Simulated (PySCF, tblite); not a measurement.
# C₅H₁₁BO₃S: geometry, infrared bands and NMR shifts

Aim: predict the infrared bands and NMR shifts of C₅H₁₁BO₃S (`CB(CC(=O)O)C[S@](C)=O`).

Programs: tblite 0.8.0 and PySCF 2.14.0, with density-fitted response routines of our own. Each step states its level of theory. These are calculated values for one molecule in the gas phase, unless marked as measured. Atoms are numbered from 0 throughout.

**1. Starting geometry**

21 atoms, charge 0, multiplicity 1; geometry from: force field or distance geometry start.

Bonds of the start (Å): C0–B1 1.59, B1–C2 1.56, C2–C3 1.50, C3–O4 1.26, C3–O5 1.41, B1–C6 1.57, C6–S7 1.81, S7–C8 1.80, S7–O9 1.53, C0–H10 1.12, C0–H11 1.09, C0–H12 1.13, C2–H13 1.11, C2–H14 1.10, O5–H15 1.02, C6–H16 1.12, C6–H17 1.11, C8–H18 1.13, C8–H19 1.10, C8–H20 1.08.

**2. Optimising the geometry with GFN2-xTB**

The job: settings as JSON, then the geometry in Å.

```
{"job": {"kind": "relax", "xc": "GFN2-xTB", "basis": "xTB"}, "charge": 0, "multiplicity": 1}
C     -0.635200    -1.992700    -0.811900
B     -0.718300    -0.448500    -0.427300
C     -2.023100    -0.039200     0.332600
C     -2.317500     1.425300     0.259300
O     -1.558900     2.237300    -0.327700
O     -3.477200     1.904400     0.899700
C      0.646700     0.332400    -0.358600
S      1.977500    -0.597700     0.431300
C      3.484000     0.390700     0.443000
O      2.287200    -1.903300    -0.298200
H     -0.703700    -2.552500     0.156700
H      0.247000    -2.268100    -1.383400
H     -1.594500    -2.251800    -1.344600
H     -2.887500    -0.561400    -0.122000
H     -1.947200    -0.323700     1.389000
H     -3.701700     2.903800     0.891900
H      0.561800     1.306400     0.195500
H      1.015100     0.609500    -1.372200
H      3.670200     0.706200     1.513800
H      3.307000     1.286700    -0.176500
H      4.359500    -0.146900     0.109100
```

Launch:

```console
$ OMP_NUM_THREADS=1 python probes_run.py task.json out
```

This one command runs all jobs of the session in turn.

Standard output:

```text
step      E/eV     max force
  0    -895.84021    4.409
  1    -896.41516    4.314
  2    -896.62945    1.624
  3    -896.72151    0.855
  4    -896.79011    0.651
  5    -896.83764    0.604
  6    -896.87153    0.520
  7    -896.89635    0.356
  8    -896.91322    0.271
  9    -896.92425    0.296
 10    -896.93346    0.292
 11    -896.94077    0.213
 12    -896.94717    0.190
 13    -896.95379    0.192
 14    -896.96074    0.198
 15    -896.96667    0.164
 16    -896.97045    0.143
 17    -896.97298    0.120
 18    -896.97573    0.184
 19    -896.97906    0.183
 20    -896.98218    0.145
 21    -896.98455    0.113
 22    -896.98679    0.100
 23    -896.98967    0.156
 24    -896.99322    0.192
 25    -896.99639    0.150
 26    -896.99825    0.071
 27    -896.99929    0.079
 28    -897.00035    0.084
 29    -897.00171    0.106
 30    -897.00317    0.088
 31    -897.00448    0.068
 32    -897.00557    0.067
 33    -897.00660    0.067
 34    -897.00766    0.075
 35    -897.00876    0.088
 36    -897.00990    0.099
 37    -897.01113    0.098
 38    -897.01267    0.094
 39    -897.01475    0.116
 40    -897.01723    0.134
 41    -897.01953    0.103
 42    -897.02119    0.072
 43    -897.02225    0.064
 44    -897.02306    0.064
 45    -897.02373    0.059
 46    -897.02421    0.045
 47    -897.02458    0.041
 48    -897.02501    0.050
 49    -897.02559    0.066
 50    -897.02622    0.060
 51    -897.02674    0.047
 52    -897.02714    0.039
 53    -897.02755    0.046
 54    -897.02813    0.061
 55    -897.02897    0.070
 56    -897.03014    0.097
 57    -897.03168    0.122
 58    -897.03404    0.134
 59    -897.03719    0.196
 60    -897.04267    0.187
 61    -897.04597    0.230
 62    -897.05218    0.193
 63    -897.05698    0.305
 64    -897.06749    0.279
 65    -897.07669    0.207
 66    -897.08743    0.200
 67    -897.08494    0.363
 68    -897.08936    0.477
 69    -897.09809    0.096
 70    -897.10132    0.096
 71    -897.10422    0.355
 72    -897.10937    0.121
 73    -897.11281    0.091
 74    -897.12139    0.120
 75    -897.12381    0.145
 76    -897.12754    0.126
 77    -897.13128    0.150
 78    -897.13528    0.194
 79    -897.13893    0.165
 80    -897.14101    0.249
 81    -897.14578    0.161
 82    -897.14878    0.123
 83    -897.15476    0.165
 84    -897.16052    0.236
 85    -897.16884    0.282
 86    -897.17637    0.191
 87    -897.18140    0.168
 88    -897.17665    0.664
 89    -897.18489    0.149
 90    -897.18615    0.139
 91    -897.18791    0.142
 92    -897.19050    0.113
 93    -897.19154    0.080
 94    -897.19385    0.100
 95    -897.19555    0.122
 96    -897.19744    0.099
 97    -897.19883    0.119
 98    -897.20005    0.143
 99    -897.20114    0.081
100    -897.20214    0.050
101    -897.20279    0.062
102    -897.20369    0.114
103    -897.20464    0.131
104    -897.20588    0.113
105    -897.20736    0.100
106    -897.20905    0.091
107    -897.21073    0.109
108    -897.21243    0.130
109    -897.21442    0.130
110    -897.21712    0.125
111    -897.22005    0.108
112    -897.22211    0.065
113    -897.22284    0.110
114    -897.22363    0.050
115    -897.22396    0.043
116    -897.22436    0.038
117    -897.22456    0.036
118    -897.22490    0.038
119    -897.22516    0.036
120    -897.22545    0.030
121    -897.22567    0.028
122    -897.22589    0.047
123    -897.22617    0.067
124    -897.22650    0.068
125    -897.22679    0.048
126    -897.22705    0.036
127    -897.22734    0.045
128    -897.22777    0.072
129    -897.22834    0.082
130    -897.22889    0.059
131    -897.22927    0.041
132    -897.22956    0.041
133    -897.22993    0.050
134    -897.23046    0.068
135    -897.23107    0.062
136    -897.23162    0.048
137    -897.23207    0.056
138    -897.23252    0.060
139    -897.23303    0.076
140    -897.23379    0.064
141    -897.23526    0.078
142    -897.23655    0.102
143    -897.23820    0.143
144    -897.24008    0.175
145    -897.24181    0.217
146    -897.24540    0.100
147    -897.24749    0.097
148    -897.24940    0.212
149    -897.25075    0.196
150    -897.25172    0.104
151    -897.25306    0.098
152    -897.25406    0.116
153    -897.25459    0.107
154    -897.25595    0.112
155    -897.25690    0.126
156    -897.25820    0.088
157    -897.25901    0.064
158    -897.25947    0.101
159    -897.26003    0.057
160    -897.26055    0.059
161    -897.26126    0.067
162    -897.26185    0.067
163    -897.26247    0.056
164    -897.26300    0.068
165    -897.26357    0.057
166    -897.26406    0.106
167    -897.26437    0.071
168    -897.26500    0.044
169    -897.26531    0.053
170    -897.26560    0.046
171    -897.26588    0.037
172    -897.26610    0.026
173    -897.26622    0.020
174    -897.26627    0.025
175    -897.26633    0.017
176    -897.26638    0.017
177    -897.26645    0.016
178    -897.26653    0.023
179    -897.26662    0.026
180    -897.26670    0.022
181    -897.26677    0.021
182    -897.26681    0.014
183    -897.26684    0.012
184    -897.26687    0.012
185    -897.26691    0.015
186    -897.26697    0.016
187    -897.26702    0.014
188    -897.26707    0.014
189    -897.26711    0.014
190    -897.26717    0.016
191    -897.26724    0.016
192    -897.26731    0.015
193    -897.26738    0.019
194    -897.26743    0.020
195    -897.26748    0.024
196    -897.26756    0.026
197    -897.26767    0.025
198    -897.26777    0.026
199    -897.26789    0.034
200    -897.26807    0.037
201    -897.26837    0.044
202    -897.26881    0.063
203    -897.26935    0.065
204    -897.26987    0.051
205    -897.27033    0.048
206    -897.27063    0.032
207    -897.27082    0.025
208    -897.27090    0.038
209    -897.27099    0.019
210    -897.27108    0.017
211    -897.27115    0.023
212    -897.27121    0.018
213    -897.27126    0.017
214    -897.27129    0.015
215    -897.27132    0.010
216    -897.27135    0.012
217    -897.27137    0.014
218    -897.27140    0.011
219    -897.27143    0.012
220    -897.27146    0.012
221    -897.27149    0.015
222    -897.27152    0.015
223    -897.27155    0.010
224    -897.27158    0.011
225    -897.27160    0.013
226    -897.27164    0.014
227    -897.27168    0.016
228    -897.27172    0.016
229    -897.27175    0.009
```

Hardware: 1 thread of Arm Neoverse N1, shared host.

Along the way: (not every step is listed)

```csv
step,energy from step 0 (eV),largest force (eV/Å)
0,0.0000,4.4091
1,-0.5750,4.3138
2,-0.7892,1.6245
3,-0.8813,0.8553
4,-0.9499,0.6511
5,-0.9974,0.6041
6,-1.0313,0.5197
7,-1.0561,0.3564
8,-1.0730,0.2706
29,-1.1615,0.1059
50,-1.1860,0.0596
71,-1.2640,0.3547
92,-1.3503,0.1126
113,-1.3826,0.1097
134,-1.3903,0.0681
155,-1.4167,0.1261
176,-1.4262,0.0170
197,-1.4275,0.0251
218,-1.4312,0.0112
224,-1.4314,0.0110
225,-1.4314,0.0127
226,-1.4314,0.0144
227,-1.4315,0.0159
228,-1.4315,0.0155
229,-1.4315,0.0094
```

Close pairs (by a distance rule), those that changed most:

```csv
bond,before (Å),after (Å),change (Å)
C6–S7,1.806,1.881,+0.076
C3–O5,1.409,1.342,-0.066
S7–O9,1.527,1.465,-0.062
O5–H15,1.024,0.970,-0.054
C3–O4,1.257,1.206,-0.051
S7–C8,1.802,1.850,+0.049
C8–H18,1.132,1.084,-0.048
C0–H12,1.127,1.089,-0.039
```

The final coordinates are the input of the step that follows.

**3. Vibrational analysis with GFN2-xTB**

The job: settings as JSON, then the geometry in Å.

```
{"job": {"kind": "ir", "xc": "GFN2-xTB", "basis": "xTB"}, "charge": 0, "multiplicity": 1}
C     -0.815882    -1.846291    -1.191833
B     -0.701881    -0.517742    -0.376581
C     -1.758712    -0.140422     0.760554
C     -2.058315     1.323000     0.802470
O     -1.292383     2.198730     1.118907
O     -3.310365     1.591950     0.400237
C      0.598449     0.343454    -0.490375
S      1.733716    -0.319399     0.855074
C      3.246704     0.538156     0.223022
O      1.942689    -1.739692     0.563359
H     -1.755593    -2.381194    -1.089682
H     -0.019626    -2.495179    -0.814873
H     -0.609091    -1.721776    -2.253275
H     -2.696137    -0.686547     0.677196
H     -1.276992    -0.404414     1.705786
H     -3.470304     2.548540     0.410356
H      0.485778     1.390651    -0.220775
H      1.142457     0.252217    -1.426688
H      3.063315     1.606035     0.224307
H      3.478970     0.178615    -0.773072
H      4.064283     0.298250     0.895415
```

Standard output:

```text
mode    cm-1     km/mol
  1      18.0      1.27
  2      34.3      2.03
  3      38.4      6.05
  4      63.0      2.73
  5      99.1      4.17
  6     146.6      2.03
  7     158.9      0.13
  8     167.9      3.38
  9     212.1      0.81
 10     288.0      1.46
 11     315.9      2.53
 12     317.2      3.61
 13     359.4     12.15
 14     394.3     10.20
 15     415.3      1.55
 16     542.6     66.49
 17     601.8     59.91
 18     617.3     78.32
 19     664.2     74.15
 20     681.2    106.08
 21     710.4     15.98
 22     764.1     44.29
 23     813.1      6.42
 24     847.9     23.91
 25     877.2     23.51
 26     881.4     20.56
 27     882.6     65.20
 28     928.0      5.86
 29    1004.5     48.89
 30    1034.8    215.48
 31    1110.6    245.17
 32    1133.0    218.31
 33    1138.9     67.61
 34    1160.4     75.16
 35    1163.5    280.86
 36    1219.0    108.58
 37    1266.9    317.11
 38    1282.3      4.53
 39    1378.1     43.65
 40    1421.3     12.33
 41    1429.4     14.38
 42    1439.5      3.24
 43    1456.5      7.15
 44    1462.6      5.16
 45    1486.7      0.59
 46    1771.8    442.63
 47    2961.1      7.26
 48    2964.9      4.77
 49    3020.4      1.08
 50    3023.6     18.45
 51    3027.0     14.35
 52    3030.4     12.25
 53    3050.7     38.38
 54    3053.8      0.95
 55    3062.8      6.29
 56    3077.9      9.79
 57    3451.3     26.23
```

Hardware: 1 thread of Arm Neoverse N1, shared host.

The strongest bands and the atoms that carry them (share of the mass-weighted mode):

```csv
cm⁻¹,km/mol,atoms
681,106.1,"H15 30 %, C3 21 %"
1035,215.5,"H14 37 %, H13 22 %, O5 12 %, C2 11 %"
1111,245.2,"H17 31 %, H16 26 %, O9 17 %, C6 12 %"
1133,218.3,"O9 32 %, S7 20 %, H16 16 %, B1 12 %"
1164,280.9,"B1 32 %, O9 12 %"
1219,108.6,"C3 25 %, B1 19 %, H13 16 %, H15 16 %"
1267,317.1,"C3 30 %, H13 30 %, C2 15 %"
1772,442.6,"C3 63 %, O4 34 %"
```

**4. Shielding tensors: PBE0/pcSseg-1**

The job, as its differences from that of step 3:

```diff
@@ -1,2 +1,2 @@
-{"job": {"kind": "ir", "xc": "GFN2-xTB", "basis": "xTB"}, "charge": 0, "multiplicity": 1}
+{"job": {"kind": "nmr", "xc": "PBE0", "basis": "pcSseg-1"}, "charge": 0, "multiplicity": 1}
 C     -0.815882    -1.846291    -1.191833
```

Level: GIAO PBE0/pcSseg-1 NMR shielding, non-relativistic, gas phase.

Standard output:

```text
coarse grid: 18224 points
cycle   1  E = -844.7381401142  dE =  1.626e+00  |g| = 1.278e+00  |ddm| = 4.170e+00
cycle   2  E = -843.7487182380  dE =  9.894e-01  |g| = 2.555e+00  |ddm| = 3.715e+00
cycle   3  E = -845.0009399746  dE = -1.252e+00  |g| = 4.798e-01  |ddm| = 3.182e+00
cycle   4  E = -845.0488200415  dE = -4.788e-02  |g| = 1.136e-01  |ddm| = 5.364e-01
cycle   5  E = -845.0506343246  dE = -1.814e-03  |g| = 5.390e-02  |ddm| = 1.200e-01
cycle   6  E = -845.0511737505  dE = -5.394e-04  |g| = 1.696e-02  |ddm| = 4.831e-02
cycle   7  E = -845.0512232725  dE = -4.952e-05  |g| = 6.007e-03  |ddm| = 1.625e-02
cycle   8  E = -845.0512301554  dE = -6.883e-06  |g| = 1.066e-03  |ddm| = 4.660e-03
final grid: 171712 points
cycle   9  E = -845.1406837304  dE = -3.219e-05  |g| = 1.599e-02  |ddm| = 3.595e-02
cycle  10  E = -845.1405970467  dE =  8.668e-05  |g| = 2.611e-02  |ddm| = 3.474e-02
cycle  11  E = -845.1407343699  dE = -1.373e-04  |g| = 3.877e-03  |ddm| = 2.467e-02
cycle  12  E = -845.1407372283  dE = -2.858e-06  |g| = 4.101e-04  |ddm| = 3.392e-03
cycle  13  E = -845.1407372537  dE = -2.539e-08  |g| = 1.723e-04  |ddm| = 3.542e-04
cycle  14  E = -845.1407372594  dE = -5.713e-09  |g| = 4.549e-05  |ddm| = 1.768e-04
cycle  15  E = -845.1407372598  dE = -4.518e-10  |g| = 1.913e-05  |ddm| = 6.578e-05
converged SCF energy = -845.1407372598

GIAO shielding tensors (ppm)
atom      isotropic    diamagn.    paramagn.     s11        s22        s33       span
  0 C      164.598     254.180     -89.582    135.964    172.811    185.020     49.056
  1 B       16.897     188.830    -171.933    -49.738    -17.912    118.342    168.080
  2 C      147.077     254.216    -107.139    124.196    143.707    173.328     49.131
  3 C        8.313     253.670    -245.357    -96.014     45.255     75.700    171.713
  4 O      -88.016     406.032    -494.048   -327.756   -198.852    262.561    590.317
  5 O      115.175     389.052    -273.877    -32.734    126.618    251.641    284.375
  6 C      124.309     262.973    -138.664     85.147    114.569    173.211     88.064
  7 S      162.691    1055.081    -892.390      8.440     71.545    408.088    399.648
  8 C      134.974     254.994    -120.021    103.737    117.008    184.176     80.439
  9 O      244.330     399.837    -155.506    -12.889    292.226    453.653    466.542
 10 H       30.446      30.940      -0.493     26.374     29.169     35.796      9.422
 11 H       30.310      31.384      -1.073     26.489     29.227     35.215      8.725
 12 H       30.354      31.230      -0.876     26.264     29.104     35.694      9.430
 13 H       28.526      31.569      -3.043     24.388     29.847     31.341      6.953
 14 H       29.343      31.672      -2.329     26.751     28.228     33.050      6.300
 15 H       25.783      29.374      -3.591     19.979     22.985     34.386     14.407
 16 H       28.265      36.501      -8.237     23.903     27.854     33.038      9.135
 17 H       28.795      36.529      -7.735     25.910     29.826     30.649      4.740
 18 H       29.515      31.287      -1.772     26.096     27.743     34.706      8.609
 19 H       29.208      31.180      -1.973     26.504     28.377     32.742      6.239
 20 H       28.871      28.600       0.271     25.662     26.721     34.231      8.569
```

Run time: 97 s. Hardware: 1 thread of Arm Neoverse N1, shared host; peak memory 1.1 GiB.

Shifts follow as δ = σ(reference) − σ, with reference shieldings (ppm) from runs at the same level and on the same kind of geometry: 1H TMS 31.72, 13C TMS 186.9, 17O H2O 336.1, 11B BF3·OEt2 100.1, 33S CS2 504. The references are single molecules in the gas phase, so shifts against H2O, NH3, PH3, H3PO4 or CFCl3 are not on the usual liquid scales and can be off by tens of ppm. Atoms listed in one row are averaged.

```csv
atoms,environment,σ (ppm),δ (ppm),δ scaled to CDCl3
C3,carboxylic acid carbon,8.3,178.6,172.4
C6,sp3 CH2 bonded to B and S,124.3,62.6,54.8
C8,methyl carbon bonded to S,135.0,52.0,44.4
C2,"sp3 CH2 bonded to B, α to a carbonyl",147.1,39.8,37.0
C0,methyl carbon bonded to B,164.6,22.3,19.9
H15,hydrogen on an acid hydroxyl oxygen,25.78,5.93,–
H16,hydrogen on an sp3 CH2 bonded to B and S,28.26,3.45,3.36
H13,"hydrogen on an sp3 CH2 bonded to B, α to a carbonyl",28.53,3.19,3.11
H17,hydrogen on an sp3 CH2 bonded to B and S,28.79,2.92,2.86
"H18, H19, H20",hydrogen on a methyl carbon bonded to S,29.20,2.52,2.48
H14,"hydrogen on an sp3 CH2 bonded to B, α to a carbonyl",29.34,2.37,2.34
"H10, H11, H12",hydrogen on a methyl carbon bonded to B,30.37,1.35,1.37
B1,boron bonded to 3 C,16.9,83.2,–
O4,carbonyl oxygen,-88.0,424.1,–
O5,acid hydroxyl oxygen,115.2,220.9,–
O9,S=O oxygen,244.3,91.7,–
S7,sulfoxide sulfur,163,341,–
```

The scaled column applies a straight-line fit of computed shieldings to shifts measured in CDCl3, with any fitted terms for Cl, Br or S neighbours (root-mean-square error 0.16 ppm for H, 1.9 ppm for C).

Charges from the same density, by scheme (e):

```csv
atoms,Mulliken,IAO,Hirshfeld,ESP fit
C0,-0.50,-0.58,-0.20,-0.48
B1,0.52,0.35,0.20,0.61
C2,-0.43,-0.46,-0.15,-0.50
C3,0.40,0.54,0.22,0.72
O4,-0.42,-0.49,-0.28,-0.57
O5,-0.36,-0.48,-0.18,-0.60
C6,-0.59,-0.55,-0.16,-0.75
S7,0.57,1.10,0.36,0.37
C8,-0.39,-0.57,-0.13,-0.53
O9,-0.62,-0.90,-0.35,-0.43
```

Mayer bond orders: C0–B1 1.11, B1–C2 0.92, C2–C3 1.00, C3–O4 1.92, C3–O5 1.14, B1–C6 0.95, C6–S7 0.86, S7–C8 0.91, S7–O9 1.51.

**5. Results**

| quantity | value |
| --- | --- |
| strongest single infrared mode (GFN2-xTB) | 1772 cm⁻¹, 443 km/mol |
| zero-point energy (GFN2-xTB) | 100.0 kcal/mol |
| 13C shifts against TMS (PBE0/pcSseg-1) | 178.6, 62.6, 52.0, 39.8, 22.3 ppm |
| 1H shifts against TMS (PBE0/pcSseg-1, means over atoms taken as alike) | 5.93, 3.45, 3.19, 2.92, 2.52, 2.37, 1.35 ppm |
| 11B shifts against BF3·OEt2 (PBE0/pcSseg-1) | 83.2 ppm |
| 17O shifts against H2O (PBE0/pcSseg-1) | 424.1, 220.9, 91.7 ppm |
| 33S shifts against CS2 (PBE0/pcSseg-1) | 341 ppm |

Over 229 steps the energy fell by 1.432 eV; of the close pairs, C6–S7 changed most, 1.806 to 1.881 Å. All 57 modes are real, so the xTB geometry is a minimum. The strongest single mode, at 1772 cm⁻¹, moves mainly C3 and O4. GFN2-xTB is a fitted tight-binding method: band positions and strengths are rough. Its intensities can rank the bands wrongly. The most deshielded carbon is C3 (carboxylic acid carbon), at 178.6 ppm: it is a carbonyl in resonance with an O or N lone pair, the region of acids, esters and amides. At PBE0/pcSseg-1: The widest tensor belongs to O4: span 590 ppm, with a paramagnetic part of -494 ppm.
